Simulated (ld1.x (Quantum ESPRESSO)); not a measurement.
# Pseudopotential generation for Ho: PAW, PBEsol, part 2 of 2

Task: generate the file, and judge it by its errors in other configurations, its logarithmic derivatives, its ghosts and its cutoff.

ld1.x (Quantum ESPRESSO) 7.5; PBEsol, scalar-relativistic. Step numbers count through all parts.

## Step 3: Testing the new file in other configurations

File Ho.test.in:

```
 &input
   title='Ho', zed=67., rel=1, dft='PBESOL', iswitch=2,
   config='[Xe] 4f10 5d0 6s0 6p0'
 /
 &test
   file_pseudo='Ho.UPF', nconf=8,
   configts(1)='4f10 5s2 5p6 5d0 6s0 6p0',
   configts(2)='4f11 5s2 5p6 5d0 6s2 6p0',
   configts(3)='4f11 5s2 5p6 5d0 6s1 6p0',
   configts(4)='4f11 5s2 5p6 5d0 6s0 6p0',
   configts(5)='4f11 5s2 5p6 5d0 6s1 6p1',
   configts(6)='4f11 5s2 5p5 5d0 6s2 6p0',
   configts(7)='4f10 5s2 5p6 5d1 6s1 6p0',
   configts(8)='4f11 5s2 5p6 5d0 6s0 6p2'
 /
```

Started as:

```
ld1.x < Ho.test.in > Ho.test.out
```

Ho.test.out, the pseudopotential blocks:

```text
     ---------------------- Testing the pseudopotential ----------------------

     Ho
     scalar relativistic calculation

     atomic number is 67.00   valence charge is 21.00
     dft =SLA  PW   PSX  PSC   lsd =0 sic =0 latt =0  beta=0.20 tr2=1.0E-14
     mesh =1265 r(mesh) =  99.01857 xmin = -7.00 dx = 0.01250

     n l     nl             e AE (Ry)        e PS (Ry)    De AE-PS (Ry)
     4 3     4F   1(10.00)       -2.58273       -2.58274        0.00001
     1 0     5S   1( 2.00)       -5.89423       -5.89423        0.00000
     2 1     5P   1( 6.00)       -4.00925       -4.00926        0.00000
     3 2     5D   1( 0.00)       -1.82868       -1.82869        0.00000
     2 0     6S   1( 0.00)       -1.70456       -1.70456        0.00000
     3 1     6P   1( 0.00)       -1.27998       -1.27997       -0.00001

     eps = 1.1E-15  iter =  4

     Etot =  -25221.263076 Ry,  -12610.631538 Ha, -343152.765586 eV
     Etotps =  -817.884366 Ry,    -408.942183 Ha,  -11127.883694 eV

     Ekin =     629.148726 Ry,     314.574363 Ha,    8560.004498 eV
     Encl =   -1199.333600 Ry,    -599.666800 Ha,  -16317.764913 eV
     Ehrt =     282.543083 Ry,     141.271541 Ha,    3844.194478 eV
     Ecxc =    -530.242575 Ry,    -265.121288 Ha,   -7214.317758 eV
     (Ecc =    -108.553558 Ry,     -54.276779 Ha,   -1476.946398 eV)

     ---------------------- End of pseudopotential test ----------------------

     ---------------------- Testing the pseudopotential ----------------------

     Ho
     [...]
     n l     nl             e AE (Ry)        e PS (Ry)    De AE-PS (Ry)
     4 3     4F   1(11.00)       -0.23422       -0.23016       -0.00407
     1 0     5S   1( 2.00)       -3.70564       -3.70879        0.00314
     2 1     5P   1( 6.00)       -1.90334       -1.90580        0.00246
     3 2     5D   1( 0.00)       -0.07781       -0.07837        0.00056
     2 0     6S   1( 2.00)       -0.27972       -0.27999        0.00027
     3 1     6P   1( 0.00)       -0.08283       -0.08282       -0.00001

     eps = 5.4E-16  iter = 27

     Etot =  -25224.498643 Ry,  -12612.249321 Ha, -343196.787714 eV
     Etotps =  -821.115163 Ry,    -410.557581 Ha,  -11171.840922 eV
     dEtot_ae =      -3.235567 Ry
     dEtot_ps =      -3.230797 Ry,   Delta E=      -0.004770 Ry

     [...]
     ---------------------- End of pseudopotential test ----------------------

     ---------------------- Testing the pseudopotential ----------------------

     Ho
     [...]
     n l     nl             e AE (Ry)        e PS (Ry)    De AE-PS (Ry)
     4 3     4F   1(11.00)       -0.71335       -0.70870       -0.00464
     1 0     5S   1( 2.00)       -4.19017       -4.19334        0.00317
     2 1     5P   1( 6.00)       -2.38671       -2.38924        0.00253
     3 2     5D   1( 0.00)       -0.49837       -0.49923        0.00086
     2 0     6S   1( 1.00)       -0.65706       -0.65748        0.00042
     3 1     6P   1( 0.00)       -0.39781       -0.39790        0.00009

     eps = 1.9E-15  iter = 15

     Etot =  -25224.033918 Ry,  -12612.016959 Ha, -343190.464806 eV
     Etotps =  -820.649927 Ry,    -410.324964 Ha,  -11165.511068 eV
     dEtot_ae =      -2.770842 Ry
     dEtot_ps =      -2.765561 Ry,   Delta E=      -0.005281 Ry

     [...]
     ---------------------- End of pseudopotential test ----------------------

     ---------------------- Testing the pseudopotential ----------------------

     Ho
     [...]
     n l     nl             e AE (Ry)        e PS (Ry)    De AE-PS (Ry)
     4 3     4F   1(11.00)       -1.27202       -1.26666       -0.00536  !
     1 0     5S   1( 2.00)       -4.75600       -4.75939        0.00338
     2 1     5P   1( 6.00)       -2.94826       -2.95105        0.00279
     3 2     5D   1( 0.00)       -0.98869       -0.98996        0.00127
     2 0     6S   1( 0.00)       -1.06666       -1.06743        0.00077
     3 1     6P   1( 0.00)       -0.73905       -0.73954        0.00049

     eps = 8.7E-15  iter = 14

     Etot =  -25223.174249 Ry,  -12611.587125 Ha, -343178.768425 eV
     Etotps =  -819.789372 Ry,    -409.894686 Ha,  -11153.802628 eV
     dEtot_ae =      -1.911173 Ry
     dEtot_ps =      -1.905006 Ry,   Delta E=      -0.006167 Ry

     [...]
     ---------------------- End of pseudopotential test ----------------------

     ---------------------- Testing the pseudopotential ----------------------

     Ho
     [...]
     n l     nl             e AE (Ry)        e PS (Ry)    De AE-PS (Ry)
     4 3     4F   1(11.00)       -0.34271       -0.33823       -0.00448
     1 0     5S   1( 2.00)       -3.81828       -3.82146        0.00319
     2 1     5P   1( 6.00)       -2.01483       -2.01738        0.00254
     3 2     5D   1( 0.00)       -0.15467       -0.15538        0.00071
     2 0     6S   1( 1.00)       -0.33956       -0.33988        0.00032
     3 1     6P   1( 1.00)       -0.13158       -0.13160        0.00002

     eps = 4.0E-15  iter = 18

     Etot =  -25224.296249 Ry,  -12612.148124 Ha, -343194.034007 eV
     Etotps =  -820.912408 Ry,    -410.456204 Ha,  -11169.082306 eV
     dEtot_ae =      -3.033173 Ry
     dEtot_ps =      -3.028042 Ry,   Delta E=      -0.005131 Ry

     [...]
     ---------------------- End of pseudopotential test ----------------------

     ---------------------- Testing the pseudopotential ----------------------

     Ho
     [...]
     n l     nl             e AE (Ry)        e PS (Ry)    De AE-PS (Ry)
     4 3     4F   1(11.00)       -1.08822       -1.08050       -0.00772  !
     1 0     5S   1( 2.00)       -4.55794       -4.56124        0.00330
     2 1     5P   1( 5.00)       -2.71805       -2.72047        0.00242
     3 2     5D   1( 0.00)       -0.69819       -0.69901        0.00081
     2 0     6S   1( 2.00)       -0.77663       -0.77705        0.00042
     3 1     6P   1( 0.00)       -0.47314       -0.47313       -0.00001

     eps = 5.8E-15  iter = 13

     Etot =  -25222.201242 Ry,  -12611.100621 Ha, -343165.529990 eV
     Etotps =  -818.812818 Ry,    -409.406409 Ha,  -11140.515922 eV
     dEtot_ae =      -0.938166 Ry
     dEtot_ps =      -0.928452 Ry,   Delta E=      -0.009715 Ry

     [...]
     ---------------------- End of pseudopotential test ----------------------

     ---------------------- Testing the pseudopotential ----------------------

     Ho
     [...]
     n l     nl             e AE (Ry)        e PS (Ry)    De AE-PS (Ry)
     4 3     4F   1(10.00)       -1.17010       -1.17098        0.00087
     1 0     5S   1( 2.00)       -4.48152       -4.48128       -0.00024
     2 1     5P   1( 6.00)       -2.62254       -2.62234       -0.00020
     3 2     5D   1( 1.00)       -0.60483       -0.60477       -0.00006
     2 0     6S   1( 1.00)       -0.71186       -0.71181       -0.00004
     3 1     6P   1( 0.00)       -0.42841       -0.42839       -0.00002

     eps = 5.6E-15  iter = 17

     Etot =  -25223.646809 Ry,  -12611.823405 Ha, -343185.197930 eV
     Etotps =  -820.268563 Ry,    -410.134282 Ha,  -11160.322353 eV
     dEtot_ae =      -2.383733 Ry
     dEtot_ps =      -2.384197 Ry,   Delta E=       0.000464 Ry

     [...]
     ---------------------- End of pseudopotential test ----------------------

     ---------------------- Testing the pseudopotential ----------------------

     Ho
     [...]
     n l     nl             e AE (Ry)        e PS (Ry)    De AE-PS (Ry)
     4 3     4F   1(11.00)       -0.44190       -0.43701       -0.00489
     1 0     5S   1( 2.00)       -3.92152       -3.92477        0.00325
     2 1     5P   1( 6.00)       -2.11642       -2.11906        0.00265
     3 2     5D   1( 0.00)       -0.22350       -0.22436        0.00086
     2 0     6S   1( 0.00)       -0.38829       -0.38867        0.00038
     3 1     6P   1( 2.00)       -0.16917       -0.16922        0.00005

     eps = 2.0E-15  iter = 14

     Etot =  -25224.082857 Ry,  -12612.041429 Ha, -343191.130664 eV
     Etotps =  -820.698607 Ry,    -410.349303 Ha,  -11166.173390 eV
     dEtot_ae =      -2.819781 Ry
     dEtot_ps =      -2.814241 Ry,   Delta E=      -0.005541 Ry

     [...]
     ---------------------- End of pseudopotential test ----------------------
```


| valence configuration | charge | ΔE all-electron (eV) | error AE − PS (meV) |
| --- | --- | --- | --- |
| 4f11 5s2 5p6 5d0 6s2 6p0 | 0 | -44.022 | -65 |
| 4f11 5s2 5p6 5d0 6s1 6p0 | +1 | -37.699 | -72 |
| 4f11 5s2 5p6 5d0 6s0 6p0 | +2 | -26.003 | -84 |
| 4f11 5s2 5p6 5d0 6s1 6p1 | 0 | -41.268 | -70 |
| 4f11 5s2 5p5 5d0 6s2 6p0 | +1 | -12.764 | -132 |
| 4f10 5s2 5p6 5d1 6s1 6p0 | +1 | -32.432 | +6.3 |
| 4f11 5s2 5p6 5d0 6s0 6p2 | 0 | -38.365 | -75 |

## Step 4: Does it scatter like the atom?

Taken from the files of the generation run. The phase is arctan(r·u′/u) with u = r·R, unwrapped, with energies in Ry. A pole is an energy at which the radial function vanishes at the test radius. The pseudo phase is shifted by a multiple of π to meet the all-electron one at the reference energy. Levels narrower than the energy grid can be missing from the poles. The last column is the largest difference on the grid between −1 and +1 Ry.

| channel | radius (bohr) | reference (Ry) | poles AE | poles PS | window around the reference with phases within 0.05 rad (Ry) | largest difference near zero (rad) |
| --- | --- | --- | --- | --- | --- | --- |
| s | 2.31 | -1.70 | -5.66, 3.95 | -5.66, 3.92 | the whole range | 0.002 |
| p | 2.31 | -1.28 | -3.48 | -3.48 | the whole range | 0.019 |
| d | 2.31 | -1.83 | -0.31 | -0.31 | below 3.2 | 0.001 |
| f | 2.31 | -2.58 | -2.52, 3.68 | -2.52, 3.71 | the whole range | 0.001 |

Phases (rad) along the scan:

| E (Ry) | p AE | p PS | s AE | s PS |
| --- | --- | --- | --- | --- |
| -8.00 | 1.370 | 1.370 | 1.349 | 1.349 |
| -7.52 | 1.357 | 1.357 | 1.325 | 1.325 |
| -7.04 | 1.340 | 1.340 | 1.283 | 1.283 |
| -6.56 | 1.318 | 1.319 | 1.172 | 1.172 |
| -6.08 | 1.287 | 1.288 | -0.322 | -0.322 |
| -5.60 | 1.237 | 1.237 | -1.598 | -1.598 |
| -5.12 | 1.135 | 1.135 | -1.708 | -1.708 |
| -4.64 | 0.787 | 0.787 | -1.760 | -1.759 |
| -4.16 | -0.943 | -0.943 | -1.799 | -1.799 |
| -3.68 | -1.498 | -1.498 | -1.840 | -1.840 |
| -3.20 | -1.635 | -1.635 | -1.887 | -1.887 |
| -2.72 | -1.706 | -1.706 | -1.950 | -1.950 |
| -2.24 | -1.760 | -1.760 | -2.043 | -2.043 |
| -1.76 | -1.812 | -1.812 | -2.198 | -2.198 |
| -1.28 | -1.873 | -1.873 | -2.493 | -2.493 |
| -0.80 | -1.954 | -1.954 | -3.074 | -3.073 |
| -0.32 | -2.079 | -2.078 | -3.765 | -3.764 |
| 0.16 | -2.302 | -2.300 | -4.165 | -4.164 |
| 0.64 | -2.761 | -2.749 | -4.365 | -4.364 |
| 1.12 | -3.500 | -3.476 | -4.478 | -4.476 |
| 1.60 | -4.035 | -4.014 | -4.549 | -4.548 |
| 2.08 | -4.293 | -4.278 | -4.600 | -4.598 |
| 2.56 | -4.430 | -4.417 | -4.637 | -4.636 |
| 3.04 | -4.513 | -4.501 | -4.667 | -4.667 |
| 3.52 | -4.569 | -4.557 | -4.693 | -4.693 |
| 4.00 | -4.609 | -4.598 | -4.715 | -4.716 |
| 4.48 | -4.641 | -4.629 | -4.735 | -4.739 |
| 4.96 | -4.667 | -4.654 | -4.754 | -4.766 |

## Step 5: Cutoff and ghost test in a Bessel basis

A separate test, outside the generator: the pseudo-atom's Hamiltonian at the reference potential is diagonalised in spherical Bessel functions j_l(qr) that vanish at 20 bohr, with q² up to the cutoff.

All-electron valence levels (Ry): 5s -5.8942, 6s -1.7046, 5p -4.0092, 6p -1.2800, 5d -1.8287, 4f -2.5827. The lowest levels of each channel (Ry) by cutoff; the last column sums, over occupied levels, occupation times the distance from the level at 400 Ry. A positive value at high cutoff is not a bound level.

| cutoff (Ry) | s #1 | s #2 | p #1 | p #2 | d #1 | f #1 | Σ f·Δε (mRy) |
| --- | --- | --- | --- | --- | --- | --- | --- |
| 8 | -5.8676 | -1.6557 | -3.8586 | -1.2032 | -1.6402 | -0.6744 | 20040.5 |
| 25 | -5.8941 | -1.7044 | -4.0089 | -1.2780 | -1.8283 | -0.7115 | 18715.6 |
| 50 | -5.8942 | -1.7046 | -4.0092 | -1.2800 | -1.8287 | -0.9344 | 16483.6 |
| 100 | -5.8942 | -1.7046 | -4.0093 | -1.2800 | -1.8287 | -2.5454 | 374.4 |
| 180 | -5.8942 | -1.7046 | -4.0093 | -1.2800 | -1.8287 | -2.5818 | 10.0 |
| 200 | -5.8942 | -1.7046 | -4.0093 | -1.2800 | -1.8287 | -2.5824 | 3.6 |
| 300 | -5.8942 | -1.7046 | -4.0093 | -1.2800 | -1.8287 | -2.5827 | 0.5 |
| 400 | -5.8942 | -1.7046 | -4.0093 | -1.2800 | -1.8287 | -2.5828 | 0.0 |

The sum stays within 10 mRy from 200 Ry and within 1 mRy from 300 Ry. The sum leaves out empty levels, which can need more. Ghost test: no level below the all-electron spectrum of its channel (s, p, d, f tested).

## Step 6: Results

This closing draws on all 2 parts.

```
                                                quantity                                   value
               cutoffs for 10 and 1 mRy, occupied levels                       200 Ry and 300 Ry
                                            bound ghosts                              none found
                            largest test error (AE − PS)  -132 meV, for 4f11 5s2 5p5 5d0 6s2 6p0
largest phase difference near zero energy, channels read                               0.019 rad
         lowest eigenvalue of the overlap (Bessel basis)                               0.046 (p)
               density cutoff estimated by the generator                                  874 Ry
```

In words: By total energies transferability is poor: the largest error is 132 meV on 12.8 eV, for 4f11 5s2 5p5 5d0 6s2 6p0. The potential is very hard: the looser tolerance needs 200 Ry. The slowest occupied level is 4f: taken alone it needs 200 Ry to come within 1 mRy, against 21 Ry for 5p. It is free of bound ghosts as far as tested. Near zero energy the phases of the channels with partial waves agree within 0.019 rad.

The calculation behind this took 2.8 s of wall time on one thread of Arm Neoverse V1. The machine was shared with other jobs.
